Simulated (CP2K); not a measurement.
# GFN0-xTB run of CH7GaSn (SMILES [CH3][SnH2][GaH2])

Aim: the energy change on altering one bond length of CH7GaSn at GFN0-xTB, from 2 runs. 

Program for the calculation: CP2K 2026.2.

4 further runs of the same task are left out: 1 that didn't finish, 3 set aside as unsound or not needed.

### 1 Starting point

CH7GaSn has 10 atoms, charge 0, and is taken as a singlet. SMILES: `[CH3][SnH2][GaH2]`. The coordinates come from a PBE0-D4/def2-TZVP relaxation.

Bond lengths: C1–Sn2 2.149 Å, Sn2–Ga3 2.622 Å, C1–H4 1.090 Å, C1–H5 1.090 Å, C1–H6 1.090 Å, Sn2–H7 1.717 Å, Sn2–H8 1.717 Å, Ga3–H9 1.576 Å, Ga3–H10 1.574 Å. Some angles: C1–Sn2–Ga3 113.9°, C1–Sn2–H7 107.9°, C1–Sn2–H8 108.0°, Ga3–Sn2–H7 110.2°, Ga3–Sn2–H8 110.6°, Sn2–C1–H4 109.9°, Sn2–C1–H5 110.0°, Sn2–C1–H6 110.0°, Sn2–Ga3–H9 121.1°, Sn2–Ga3–H10 120.9°.

### 2 Energy and forces at GFN0-xTB

molecule.xyz

```xyz
10

C     -1.630300     0.570100    -0.523900
Sn     0.239600    -0.482300    -0.646800
Ga     1.786900    -0.142600     1.442100
H     -2.223300     0.378200    -1.418300
H     -2.188000     0.236900     0.351500
H     -1.449600     1.641800    -0.439900
H     -0.106900    -2.150300    -0.863700
H      1.039800     0.025500    -2.078600
H      1.310700     0.711500     2.677700
H      3.221300    -0.788900     1.499900
```

gas.inp

```
&GLOBAL
  PROJECT gas
  RUN_TYPE ENERGY_FORCE
  PRINT_LEVEL MEDIUM
&END GLOBAL

&FORCE_EVAL
  METHOD QUICKSTEP
  &DFT
    CHARGE 0
    MULTIPLICITY 1
    &QS
      METHOD XTB
      EPS_DEFAULT 1.0E-10
      &XTB
        GFN_TYPE 0
        CHECK_ATOMIC_CHARGES F
      &END XTB
    &END QS
    &POISSON
      PERIODIC NONE
      POISSON_SOLVER ANALYTIC
    &END POISSON
    &SCF
      SCF_GUESS ATOMIC
      EPS_SCF 1.0E-07
      MAX_SCF 150
      ADDED_MOS 8
      &DIAGONALIZATION
        ALGORITHM STANDARD
      &END DIAGONALIZATION
      &MIXING
        METHOD DIRECT_P_MIXING
        ALPHA 0.4
      &END MIXING
      &SMEAR ON
        METHOD FERMI_DIRAC
        ELECTRONIC_TEMPERATURE [K] 300
      &END SMEAR
    &END SCF
    &PRINT
      &MOMENTS
        PERIODIC F
        REFERENCE COM
        MAX_MOMENT 1
      &END MOMENTS
      &MO ON
        ENERGIES T
        OCCUPATION_NUMBERS T
        NDIGITS 6
        &EACH
          QS_SCF 0
        &END EACH
        ADD_LAST NUMERIC
      &END MO
      &HIRSHFELD OFF
      &END HIRSHFELD
    &END PRINT
  &END DFT
  &SUBSYS
    &CELL
      ABC [angstrom] 17.4 15.8 16.8
      PERIODIC NONE
    &END CELL
    &TOPOLOGY
      COORD_FILE_NAME molecule.xyz
      COORD_FILE_FORMAT XYZ
      &CENTER_COORDINATES
      &END CENTER_COORDINATES
    &END TOPOLOGY
  &END SUBSYS
  &PRINT
    &FORCES ON
    &END FORCES
  &END PRINT
&END FORCE_EVAL
```

Launch:

```sh
$ OMP_NUM_THREADS=1 cp2k.psmp gas.inp > gas.out
```

Output:

```text
CP2K| version string:                                       CP2K version 2026.2
[...]
 GLOBAL| Method name                                                        CP2K
[...]
 GLOBAL| Run type                                                   ENERGY_FORCE
[...]
                             - Atoms:                                         10
[...]
                             - Spherical basis functions:                     36
[...]
 Number of electrons:                                                         18
[...]
  Fermi energy:                                                -0.27206748189050
[...]
 TB_DIPOLE| Moment [Debye]          1.48844370       0.86281991       2.95810300
 TB_DIPOLE| Derivative [a.u.]       0.00000000       0.00000000       0.00000000
[...]
 ENERGY| Total FORCE_EVAL ( QS ) energy [hartree]             -9.723405631602363
 FORCES| Atomic forces [hartree/bohr]
 FORCES|   Atom     x               y               z               |f|
 FORCES|      1  4.87042632E-04 -5.82929624E-03 -1.00053409E-02   1.15898556E-02
 FORCES|      2  2.61593770E-02  5.10137797E-03  3.41998188E-02   4.33585594E-02
 FORCES|      3 -8.39164830E-03 -1.93356216E-03 -1.14731655E-02   1.43454505E-02
 FORCES|      4 -6.02595691E-03  3.91311173E-03  1.34718363E-03   7.31023281E-03
 FORCES|      5 -1.36456060E-03  1.39245304E-03 -7.37407521E-04   2.08439943E-03
 FORCES|      6 -2.10354853E-03  8.36306971E-05  5.41209642E-05   2.10590588E-03
 FORCES|      7 -3.05113524E-03  3.87746644E-03 -1.14141685E-02   1.24349272E-02
 FORCES|      8 -8.71914126E-03 -6.95738269E-03 -5.34689588E-03   1.23700402E-02
 FORCES|      9  2.59974563E-03 -9.30678771E-04  5.38527264E-04   2.81333466E-03
 FORCES|     10  4.09825552E-04  1.28287998E-03  2.83732770E-03   3.14072707E-03
 FORCES| Sum     2.15973073E-16 -1.57859836E-16 -3.68628739E-17
 FORCES| Total atomic force                                       2.70042529E-16
[...]
```

Run time: 0.3 s. Hardware: 1 thread of Arm Neoverse V1, shared host.

### 3 The distorted shape, same level

molecule.xyz

```xyz
10

C     -1.295682     0.770019    -1.049138
Sn     0.574218    -0.282381    -1.172038
Ga     2.121518     0.057319     0.916862
H     -1.888682     0.578119    -1.943538
H     -2.188000     0.236900     0.351500
H     -1.114982     1.841719    -0.965138
H      0.227718    -1.950381    -1.388938
H      1.374418     0.225419    -2.603838
H      1.645318     0.911419     2.152462
H      3.555918    -0.588981     0.974662
```

qs.inp

```
&GLOBAL
  PROJECT qs
  RUN_TYPE ENERGY_FORCE
  PRINT_LEVEL MEDIUM
&END GLOBAL

&FORCE_EVAL
  METHOD Quickstep
  &DFT
    ! Quickstep
    &QS
      METHOD XTB
      EPS_DEFAULT 1.0E-10
      &XTB
        GFN_TYPE 0
        CHECK_ATOMIC_CHARGES F
      &END XTB
    &END QS
    ! no periodic images
    &POISSON
      PERIODIC NONE
      POISSON_SOLVER ANALYTIC
    &END POISSON
    &SCF
      SCF_GUESS ATOMIC
      EPS_SCF 1.0E-07
      MAX_SCF 150
      ADDED_MOS 8
      &DIAGONALIZATION
        ALGORITHM STANDARD
      &END DIAGONALIZATION
      &MIXING
        METHOD DIRECT_P_MIXING
        ALPHA 0.4
      &END MIXING
      &SMEAR ON
        METHOD FERMI_DIRAC
        ELECTRONIC_TEMPERATURE [K] 300
      &END SMEAR
    &END SCF
    ! extra output
    &PRINT
      &MOMENTS
        PERIODIC F
        REFERENCE COM
        MAX_MOMENT 1
      &END MOMENTS
      &MO ON
        ENERGIES T
        OCCUPATION_NUMBERS T
        NDIGITS 6
        &EACH
          QS_SCF 0
        &END EACH
        ADD_LAST NUMERIC
      &END MO
      &HIRSHFELD OFF
      &END HIRSHFELD
    &END PRINT
  &END DFT
  ! structure
  &SUBSYS
    ! box in angstrom
    &CELL
      ABC 17.7 15.8 16.8
      PERIODIC NONE
    &END CELL
    &TOPOLOGY
      COORD_FILE_NAME molecule.xyz
      COORD_FILE_FORMAT XYZ
      &CENTER_COORDINATES
      &END CENTER_COORDINATES
    &END TOPOLOGY
  &END SUBSYS
  &PRINT
    &FORCES ON
    &END FORCES
  &END PRINT
&END FORCE_EVAL
```

Launch:

```sh
$ OMP_NUM_THREADS=1 cp2k.psmp qs.inp > qs.out
```

Output:

```text
CP2K| version string:                                       CP2K version 2026.2
[...]
 GLOBAL| Method name                                                        CP2K
[...]
 GLOBAL| Run type                                                   ENERGY_FORCE
[...]
                             - Atoms:                                         10
[...]
                             - Spherical basis functions:                     36
[...]
 Number of electrons:                                                         18
[...]
  Fermi energy:                                                -0.33681423643823
[...]
 TB_DIPOLE| Moment [Debye]          1.94944012       1.55799074       1.69721465
 TB_DIPOLE| Derivative [a.u.]       0.00000000       0.00000000       0.00000000
[...]
 ENERGY| Total FORCE_EVAL ( QS ) energy [hartree]             -9.647936023254809
 FORCES| Atomic forces [hartree/bohr]
 FORCES|   Atom     x               y               z               |f|
 FORCES|      1 -1.29144363E-02 -1.89839614E-02  1.81669626E-02   2.92781828E-02
 FORCES|      2  1.86833712E-02  4.49785761E-03  4.12405230E-02   4.54981299E-02
 FORCES|      3 -8.41961263E-03 -1.84372047E-03 -1.12976222E-02   1.42100475E-02
 FORCES|      4 -1.30623710E-02  8.00616741E-04  1.04887574E-02   1.67714208E-02
 FORCES|      5  3.46564916E-02  2.11501269E-02 -5.49096161E-02   6.82895762E-02
 FORCES|      6 -9.36707440E-03 -3.01888657E-03  1.01020406E-02   1.41034387E-02
 FORCES|      7 -2.99783116E-03  3.67908401E-03 -1.14360189E-02   1.23816469E-02
 FORCES|      8 -9.58868975E-03 -6.64674922E-03 -5.76173039E-03   1.30122935E-02
 FORCES|      9  2.65194410E-03 -9.14529894E-04  5.77824328E-04   2.86409730E-03
 FORCES|     10  3.58208421E-04  1.28016230E-03  2.82887962E-03   3.12565012E-03
 FORCES| Sum    -7.47015297E-17 -1.38561038E-16 -2.15539392E-16
 FORCES| Total atomic force                                       2.66902059E-16
[...]
```

Wall time 0.26 s (1 thread of Arm Neoverse V1, shared host).

### 4 Results

Level: GFN0-xTB.

```
                                                         quantity         value
                                        first shape: total energy   -9.72341 Eh
           first shape: dipole moment (from atomic charges alone)        3.42 D
                                         first shape: HOMO energy     -11.55 eV
                                         first shape: LUMO energy      -6.51 eV
                                       first shape: HOMO–LUMO gap       5.05 eV
                                   first shape: dispersion energy  -6.13 kJ/mol
                            first shape: largest force on an atom    2.230 eV/Å
                                    distorted shape: total energy   -9.64794 Eh
       distorted shape: dipole moment (from atomic charges alone)        3.02 D
                                     distorted shape: HOMO energy     -11.54 eV
                                     distorted shape: LUMO energy      -8.27 eV
                                   distorted shape: HOMO–LUMO gap       3.27 eV
                               distorted shape: dispersion energy  -6.87 kJ/mol
                        distorted shape: largest force on an atom    3.512 eV/Å
energy change with the C1–H5 bond stretched from 1.090 to 1.744 Å      2.054 eV
```

One bond (distorted shape) is far stretched, which a spin-restricted single reference describes badly. With the C1–H5 bond stretched from 1.090 to 1.744 Å the energy rises by 2.05 eV (198 kJ/mol). The first shape isn't relaxed at this level, so the change isn't measured from a minimum. A restricted reference can't describe the breaking bond well at this length. The largest force (first shape) is 2.23 eV/Å: the shape isn't a stationary point for this species at this level. The dipole (first shape) comes from point charges on the atoms alone, without atomic dipoles, so it is partial. The dipole (distorted shape) comes from point charges on the atoms alone, without atomic dipoles, so it is partial.
